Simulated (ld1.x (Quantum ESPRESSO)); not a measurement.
**Pseudopotential generation for cadmium: PAW, PBE**

Task: generate the file, and judge it by its errors in other configurations, its logarithmic derivatives, its ghosts and its cutoff.

Program: ld1.x (Quantum ESPRESSO) 7.5. Reference atom: PBE, scalar-relativistic, spherical and spin-unpolarised. All values are calculated.

### 1 Settings

Typed settings, in words:

| Property | Result |
| --- | --- |
| element | cadmium (Cd, Z = 48) |
| type | PAW |
| frozen core | [Ar] 3d10 |
| valence charge | 20 |
| reference configuration | 4s2 4p6 4d10 5s2 5p0 |
| partial waves | 4s (bound): rcut 1.15, rcutus 1.40 bohr; 5s (bound): rcut 1.15, rcutus 1.40 bohr; 4p (bound): rcut 1.30, rcutus 1.55 bohr; 5p (bound, empty): rcut 1.30, rcutus 1.55 bohr; 4d (bound): rcut 1.30, rcutus 1.40 bohr; 4d channel at -0.5 Ry: rcut 1.30, rcutus 1.40 bohr; 4f channel at -0.05 Ry: rcut 1.05, rcutus 1.20 bohr; 4f channel at 1.55 Ry: rcut 1.05, rcutus 1.20 bohr |
| local potential | all-electron potential smoothed inside 0.95 bohr (lloc = -1) |
| core correction | Bessel-smoothed model core inside 0.55 bohr |
| augmentation charge | GAUSS, radius 1.20 bohr |

The nodes and maxima of the atom's own shells, from an earlier all-electron run, set the scale for the radii.

All-electron outer shells of the reference configuration (PBE, scalar-relativistic, ld1.x):

```tsv
shell	level (eV)	outermost node (bohr)	outermost maximum (bohr)
3p	-601.27	0.14	0.32
3d	-393.64	–	0.27
4s	-105.92	0.43	0.79
4p	-66.97	0.43	0.84
4d	-11.73	0.42	0.98
5s	-5.66	1.07	2.35
5p	-1.18	1.20	3.33
```

### 2 Generation

File Cd.in:

```
 &input
   title='Cd', zed=48., rel=1, dft='PBE', iswitch=3,
   config='[Kr] 4d10 4f-2 5s2 5p0',
   nld=4, rlderiv=1.70, eminld=-10.0, emaxld=5.0, deld=0.04
 /
 &inputp
   pseudotype=3, lpaw=.true., tm=.true., lloc=-1, rcloc=0.95,
   nlcc=.true., new_core_ps=.true., rcore=0.55,
   which_augfun='GAUSS', rmatch_augfun=1.20,
   file_pseudopw='Cd.UPF', file_wfcaegen='ae.wfc', file_wfcncgen='nc.wfc', file_beta='beta', file_chi='chi', file_wfcusgen='us.wfc'
 /
8
4S  1  0   2.00   0.00  1.15  1.40  0.0
5S  2  0   2.00   0.00  1.15  1.40  0.0
4P  2  1   6.00   0.00  1.30  1.55  0.0
5P  3  1   0.00   0.00  1.30  1.55  0.0
4D  3  2  10.00   0.00  1.30  1.40  0.0
4D  3  2   0.00  -0.50  1.30  1.40  0.0
4F  4  3  -2.00  -0.05  1.05  1.20  0.0
4F  4  3  -2.00   1.55  1.05  1.20  0.0
 &test
   configts(1)='4s2 4p6 4d10 5s2 5p0'
 /
```

The run is started by

```bash
$ ld1.x < Cd.in > Cd.out
```

The output, Cd.out (without the banner and most projector matrices):

```text
     Program LD1 v.7.5
     --------------------------- All-electron run ----------------------------

     Cd
     scalar relativistic calculation

     atomic number is 48.00
     dft =PBE   lsd =0 sic =0 latt =0  beta=0.20 tr2=1.0E-14
     Exchange-correlation= PBE
                           (   1   4   3   4   0   0   0)
     mesh =1239 r(mesh) =  99.86297 a.u. xmin = -7.00 dx = 0.01250
     1 Ry =  13.60569312 eV, c = 137.03599908

     n l     nl                  e(Ry)          e(Ha)          e(eV)
     1 0     1S 1( 2.00)     -1949.6083      -974.8042    -26525.7728
     2 0     2S 1( 2.00)      -289.4416      -144.7208     -3938.0529
     2 1     2P 1( 6.00)      -259.7080      -129.8540     -3533.5072
     3 0     3S 1( 2.00)       -53.9458       -26.9729      -733.9697
     3 1     3P 1( 6.00)       -44.1926       -22.0963      -601.2706
     4 0     4S 1( 2.00)        -7.7848        -3.8924      -105.9175
     4 1     4P 1( 6.00)        -4.9220        -2.4610       -66.9671
     3 2     3D 1(10.00)       -28.9318       -14.4659      -393.6377
     4 2     4D 1(10.00)        -0.8624        -0.4312       -11.7329
     5 0     5S 1( 2.00)        -0.4159        -0.2080        -5.6592
     5 1     5P 1( 0.00)        -0.0870        -0.0435        -1.1835

     final scf error:  7.0E-15 reached in  26 iterations

     Etot =  -11189.313619 Ry,   -5594.656809 Ha, -152238.367353 eV

     Ekin =   11643.488319 Ry,    5821.744159 Ha,  158417.728944 eV
     Encl =  -27054.241347 Ry,  -13527.120673 Ha, -368091.705440 eV
     Eh   =    4530.042769 Ry,    2265.021385 Ha,   61634.371750 eV
     Exc  =    -308.603360 Ry,    -154.301680 Ha,   -4198.762607 eV

     normalization and overlap integrals

     s(1S/1S) =  1.000000  <r> =   0.0304  <r2> =    0.0012  r(max) =   0.0196
     s(2S/2S) =  1.000000  <r> =   0.1317  <r2> =    0.0204  r(max) =   0.1112
     s(2P/2P) =  1.000000  <r> =   0.1149  <r2> =    0.0161  r(max) =   0.0888
     s(3S/3S) =  1.000000  <r> =   0.3583  <r2> =    0.1468  r(max) =   0.3259
     s(3P/3P) =  1.000000  <r> =   0.3571  <r2> =    0.1480  r(max) =   0.3178
     s(4S/4S) =  1.000000  <r> =   0.8791  <r2> =    0.8757  r(max) =   0.7916
     s(4P/4P) =  1.000000  <r> =   0.9602  <r2> =    1.0567  r(max) =   0.8427
     s(3D/3D) =  1.000000  <r> =   0.3347  <r2> =    0.1333  r(max) =   0.2668
     s(4D/4D) =  1.000000  <r> =   1.2895  <r2> =    2.0329  r(max) =   0.9790
     s(5S/5S) =  1.000000  <r> =   2.8995  <r2> =    9.7602  r(max) =   2.3486
     s(5P/5P) =  1.000000  <r> =   4.5624  <r2> =   25.1869  r(max) =   3.3328

     ------------------------ End of All-electron run ------------------------

     --------------------- Generating PAW atomic setup --------------------

      Generating local potential from pseudized AE potential:
      Matching radius rcloc =   0.9500

      Local pseudo, rcloc= 0.955 Estimated cut-off energy=    27.47 Ry

      Computing core charge for nlcc:

       r > 0.55 : true rho core
      Core charge pseudized with two Bessel functions
      Integrated core pseudo-charge :  18.58
      Wfc-us  4S rcutus= 1.389  Estimated cut-off energy=    28.40 Ry
      Wfc-us  5S rcutus= 1.389  Estimated cut-off energy=    56.82 Ry
      Wfc-us  4P rcutus= 1.535  Estimated cut-off energy=    36.28 Ry
      Wfc-us  5P rcutus= 1.535  Estimated cut-off energy=    66.89 Ry
      Wfc-us  4D rcutus= 1.389  Estimated cut-off energy=    59.70 Ry
      Wfc-us  4D rcutus= 1.389  Estimated cut-off energy=    60.97 Ry
      Wfc-us  4F rcutus= 1.196  Estimated cut-off energy=   100.31 Ry
      Wfc-us  4F rcutus= 1.196  Estimated cut-off energy=   102.26 Ry

     Required augmentation: GAUSS   radius:    1.200000
     Message from routine us2paw:
     GAUSS augmentation functions are ususally harder than BESSEL; use BESSEL instead unless you have discontinuity in local potential

     Estimated PAW energy = -606.110071 Ryd

     The PAW screened D coefficients
    28.47987    11.71814     0.00000     0.00000     0.00000     0.00000
     0.00000     0.00000
    11.71814     4.68869     0.00000     0.00000     0.00000     0.00000
     0.00000     0.00000
     0.00000     0.00000     3.19392     2.27379     0.00000     0.00000
     0.00000     0.00000
     0.00000     0.00000     2.27379     0.85277     0.00000     0.00000
     0.00000     0.00000
     0.00000     0.00000     0.00000     0.00000     0.66773     0.43062
     0.00000     0.00000
     0.00000     0.00000     0.00000     0.00000     0.43062     0.27826
     0.00000     0.00000
     0.00000     0.00000     0.00000     0.00000     0.00000     0.00000
    -0.13954    -0.14750
     0.00000     0.00000     0.00000     0.00000     0.00000     0.00000
    -0.14750    -0.14913

     The PAW descreened D coefficients (US)
     7.82072     2.23249     0.00000     0.00000     0.00000     0.00000
     0.00000     0.00000
     2.23249     0.52599     0.00000     0.00000     0.00000     0.00000
     0.00000     0.00000
     0.00000     0.00000     6.94109    -0.69741     0.00000     0.00000
     0.00000     0.00000
     0.00000     0.00000    -0.69741    -0.83171     0.00000     0.00000
     0.00000     0.00000
     0.00000     0.00000     0.00000     0.00000     2.85229     1.86638
     0.00000     0.00000
     0.00000     0.00000     0.00000     0.00000     1.86638     1.22055
     0.00000     0.00000
     0.00000     0.00000     0.00000     0.00000     0.00000     0.00000
     0.22702     0.32926
     0.00000     0.00000     0.00000     0.00000     0.00000     0.00000
     0.32926     0.45352

     ------------------- End of pseudopotential generation -------------------

     [... the all-electron block is printed once more ...]


     Computing logarithmic derivative in   1.70757
     Computing logarithmic derivative in   1.70757
     Computing the partial wave expansion
     R is outside the sphere for l=    0 j= 0.00
     R is outside the sphere for l=    0 j= 0.00
     R is outside the sphere for l=    1 j= 0.00
     R is outside the sphere for l=    1 j= 0.00
     R is outside the sphere for l=    2 j= 0.00
     R is outside the sphere for l=    2 j= 0.00
     R is outside the sphere for l=    3 j= 0.00
     R is outside the sphere for l=    3 j= 0.00

     ---------------------- Testing the pseudopotential ----------------------

     Cd
     scalar relativistic calculation

     atomic number is 48.00   valence charge is 20.00
     dft = SLA  PW   PBX  PBC   lsd =0 sic =0 latt =0  beta=0.20 tr2=1.0E-14
     mesh =1239 r(mesh) =  99.86297 xmin = -7.00 dx = 0.01250

     n l     nl             e AE (Ry)        e PS (Ry)    De AE-PS (Ry)
     1 0     4S   1( 2.00)       -7.78479       -7.78466       -0.00013
     2 1     4P   1( 6.00)       -4.92199       -4.92191       -0.00008
     3 2     4D   1(10.00)       -0.86235       -0.86232       -0.00003
     2 0     5S   1( 2.00)       -0.41595       -0.41592       -0.00002
     3 1     5P   1( 0.00)       -0.08698       -0.08699        0.00000

     eps = 3.5E-15  iter =  8

     Etot =  -11189.313619 Ry,   -5594.656809 Ha, -152238.367353 eV
     Etotps =  -606.110107 Ry,    -303.055053 Ha,   -8246.548108 eV

     Ekin =     444.554171 Ry,     222.277085 Ha,    6048.467625 eV
     Encl =   -1033.304968 Ry,    -516.652484 Ha,  -14058.830293 eV
     Ehrt =     291.245537 Ry,     145.622768 Ha,    3962.597396 eV
     Ecxc =    -308.604846 Ry,    -154.302423 Ha,   -4198.782836 eV
     (Ecc =     -95.858157 Ry,     -47.929078 Ha,   -1304.216663 eV)

     ---------------------- End of pseudopotential test ----------------------
```

Run time: 2.6 s. Hardware: 1 thread of Neoverse-V1, shared host. This counts the later configuration tests of the new file too.

All-electron and pseudo partial waves u(r) = r·R(r), from the program's wave files:

| r (bohr) | 5p AE | 5p PS | 4s AE | 4s PS |
| --- | --- | --- | --- | --- |
| 0.078 | 0.0682 | 0.0135 | 0.4397 | 0.2906 |
| 0.155 | -0.0294 | 0.0511 | -0.0242 | 0.5651 |
| 0.232 | -0.1024 | 0.1074 | -0.6214 | 0.8160 |
| 0.310 | -0.0922 | 0.1749 | -0.6338 | 1.0360 |
| 0.388 | -0.0303 | 0.2430 | -0.2427 | 1.2137 |
| 0.465 | 0.0435 | 0.3011 | 0.2535 | 1.3426 |
| 0.542 | 0.1070 | 0.3424 | 0.6893 | 1.4230 |
| 0.620 | 0.1508 | 0.3619 | 1.0029 | 1.4560 |
| 0.698 | 0.1721 | 0.3570 | 1.1821 | 1.4436 |
| 0.775 | 0.1733 | 0.3298 | 1.2479 | 1.3925 |
| 0.852 | 0.1588 | 0.2846 | 1.2327 | 1.3105 |
| 0.930 | 0.1324 | 0.2264 | 1.1629 | 1.2043 |
| 1.008 | 0.0980 | 0.1622 | 1.0617 | 1.0840 |
| 1.085 | 0.0595 | 0.0987 | 0.9479 | 0.9596 |
| 1.162 | 0.0186 | 0.0392 | 0.8314 | 0.8369 |
| 1.240 | -0.0234 | -0.0149 | 0.7180 | 0.7198 |
| 1.318 | -0.0649 | -0.0624 | 0.6133 | 0.6135 |
| 1.395 | -0.1044 | -0.1041 | 0.5204 | 0.5204 |
| 1.472 | -0.1420 | -0.1421 | 0.4386 | 0.4386 |
| 1.550 | -0.1780 | -0.1780 | 0.3668 | 0.3668 |
| 1.628 | -0.2115 | -0.2115 | 0.3052 | 0.3052 |
| 1.705 | -0.2421 | -0.2421 | 0.2537 | 0.2537 |
| 1.782 | -0.2704 | -0.2704 | 0.2101 | 0.2101 |
| 1.860 | -0.2967 | -0.2967 | 0.1731 | 0.1731 |
| 1.938 | -0.3207 | -0.3207 | 0.1423 | 0.1423 |
| 2.015 | -0.3423 | -0.3423 | 0.1171 | 0.1171 |

(Part 1 of 2 ends here.)
